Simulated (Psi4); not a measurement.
# SnNH5 (Sn(NH2)H3) in Psi4

Aim: the energy of SnNH5 (Sn(NH2)H3).

The results are computed with Psi4 1.11.

### 1 The structure to begin with

SnNH5 has 7 atoms, charge 0, and is taken as a singlet. SMILES: `[H][Sn]([H])([H])[NH2]`. The shape comes from GFN2-xTB, which is rough for such elements, and wasn't checked as a minimum.

Bond lengths: Sn1–N2 1.998 Å, N2–H3 1.010 Å, N2–H4 1.010 Å, Sn1–H5 1.650 Å, Sn1–H6 1.649 Å, Sn1–H7 1.675 Å. Angles: Sn1–N2–H3 116.0°, Sn1–N2–H4 116.2°, N2–Sn1–H5 104.9°, N2–Sn1–H6 105.0°, N2–Sn1–H7 115.7°, H3–N2–H4 107.0°, H5–Sn1–H6 111.7°, H5–Sn1–H7 109.7°, H6–Sn1–H7 109.7°.

### 2 The input as written

File h5nsn.xyz:

```xyz
7
H5NSn
Sn    -0.002930     0.001590    -0.763630
N      0.111900     0.224860     1.218650
H      0.691400    -0.443590     1.706560
H     -0.767260     0.270880     1.712930
H      1.563610    -0.007840    -1.282300
H     -0.813190     1.336030    -1.296130
H     -0.783530    -1.381930    -1.296080
```

File calc.py:

```python
import psi4

psi4.set_memory('1600 MB')
psi4.set_num_threads(1)
psi4.core.set_output_file('h5nsn.out', False)

with open('h5nsn.xyz') as f:
    atoms = ''.join(f.readlines()[2:])
mol = psi4.geometry('0 1\n' + atoms + 'symmetry c1\nno_reorient\nno_com')

options = {'scf_type': 'cd', 'soscf': True, 'relativistic': 'dkh', 'dkh_order': 2, 'pcm': True}
psi4.set_options(options)
psi4.pcm_helper("""
  Units = Angstrom
  Medium {
    SolverType = IEFPCM
    Solvent = Methylenechloride
  }
  Cavity {
    Type = GePol
    RadiiSet = UFF
    Scaling = False
    Area = 0.4
    Mode = Implicit
  }
""")

result, w = psi4.energy("revtpssh-d3/STO-3G", molecule=mol, return_wfn=True)
print(f'revtpssh-d3/STO-3G energy: {result:.10f} Eh')
for k, v in sorted(psi4.core.scalar_variables().items()):
    print(f'{k:45s} {v:18.10f}')
```

Command:

```sh
python calc.py
```

h5nsn.out:

```text
Relativistic analytic gradients are not implemented yet, re-routing to finite differences.
  PCM or DDX continuum solvation does not make use of molecular symmetry: further calculations in C1 point group.

   => Loading Basis Set <=

    Name: STO-3G
    Role: ORBITAL
    Keyword: BASIS

   => REVTPSSH-D3: Empirical Dispersion <=

        s6 =       1.000000
        s8 =       1.250400
       sr6 =       1.322400
    alpha6 =      14.000000
       sr8 =       1.000000

         ---------------------------------------------------------
                                   SCF
                              RKS Reference
                        1 Threads,   1525 MiB Core
         ---------------------------------------------------------

  ==> Geometry <==

    Molecular point group: c1
    Full point group: C1

    Geometry (in Angstrom), charge = 0, multiplicity = 1:

[... 91 lines left out ...]
    Weights Tolerance      =       1.00E-15
[... 54 lines left out ...]
  ==> Integral Setup <==

  ==> CDJK: Cholesky-decomposed J/K Matrices <==

    J tasked:                     Yes
    K tasked:                     Yes
    wK tasked:                     No
    Integrals threads:              1
    Memory [MiB]:                 881
    Algorithm:                   Core
    Integral Cache:              NONE
    Schwarz Cutoff:             1E-12
    Cholesky tolerance:      1.00E-04
    No. Cholesky vectors:         173

  Cached 100.0% of DFT collocation blocks in 0.257 [GiB].

    Computing 2-order Douglas-Kroll-Hess integrals.
    Adding Douglas-Kroll-Hess corrections to the potential integrals.
  Minimum eigenvalue in the overlap matrix is 2.8263197914E-01.
  Reciprocal condition number of the overlap matrix is 1.3164660647E-01.
    Using symmetric orthogonalization.

  ==> Pre-Iterations <==

  SCF Guess: Superposition of Atomic Densities via on-the-fly atomic UHF (no occupation information).

   -------------------------
    Irrep   Nso     Nmo
   -------------------------
     A         37      37
   -------------------------
    Total      37      37
   -------------------------

  ==> Iterations <==

                        Total Energy        Delta E     RMS |[F,P]|

   @RKS iter SAD: -6121.72820183025851   -6.12173e+03   0.00000e+00
   @RKS iter   1: -6124.24074490418752   -2.51254e+00   1.08629e-02 DIIS/ADIIS
   @RKS iter   2: -6124.37221245623732   -1.31468e-01   3.75547e-03 DIIS/ADIIS
```

The script printed:

```text
Traceback (most recent call last):
  File "calc.py", line 28, in <module>
    result, w = psi4.energy("revtpssh-d3/STO-3G", molecule=mol, return_wfn=True)
RuntimeError:
Fatal Error: Vx: RKS does not support rotated V builds for MGGA's
```

Wall time 6.9 s (1 thread of Intel Xeon Platinum 8488C (Sapphire Rapids), shared host); peak memory 0.5 GiB.

### 3 Reading the log

The run ended with an error.

The log says `Fatal Error: Vx: RKS does not support rotated V builds for MGGA's`. To mend it: soscf at its default in place of yes. The program turns down these settings as typed.
